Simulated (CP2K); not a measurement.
NiMoIrPdW in CP2K: the effect of functional

Crystal: NiMoIrPdW.

```xyz
5
Lattice="2.7401 0.0000 0.0000 0.0000 2.7401 0.0000 1.3700 -1.3700 9.7165" Properties=species:S:1:pos:R:3 pbc="T T T"
Ni    1.3700    1.3700    5.8567
Mo    2.7401    0.0000    7.5940
Pd    2.7401    0.0000    4.0207
Ir    1.3700    1.3700    1.9542
W     2.7401    0.0000    0.0845
```

The cell was built by a generator and needn't be a form met in nature.

Alike in all runs:

| Quantity | Value |
| --- | --- |
| Program | CP2K 2026.2 |
| Task | band structure |
| Potentials or basis | GTH_POTENTIALS Ni GTH-PBE-q18, Pd GTH-PBE-q18, Ir GTH-PBE-q17, W GTH-PBE-q14; POTENTIAL_UZH Mo GTH-PBE-q14; TZVP-MOLOPT-SR-GTH, TZVP-MOLOPT-PBE-GTH basis |
| Density cutoff | 13606 eV |
| k mesh | 10 × 10 × 10 |
| Occupations | fermi-dirac, width 0.05 eV |
| Spin | collinear spin, ferromagnetic start |
| Starting moments | [1.0, 1.0, 0.0, 0.6, 0.0] μB |

| functional | pressure (GPa) |
| --- | --- |
| r2SCAN | -5.7 |
| LDA | ? |
| PBEsol | -9.0 |
| RPBE | 3.4 |

Question: What does the run with functional LDA give?

Answer: Pressure -13.7 GPa.

Caveats: the potentials were made for another functional, which shifts forces and pressure; the basis of atomic orbitals isn't converged, which shifts pressures, moduli and gaps.

Wall-clock times with 5 atoms in the input: LDA band structure, 3.9 min; PBEsol band structure, 4.4 min; RPBE band structure, 4.8 min; r2SCAN band structure, 31 min. They ran on 5 MPI ranks of Intel Xeon 6975P-C (Granite Rapids). Each time covers all that its run computed. The hosts were shared with other jobs, which can slow a run.
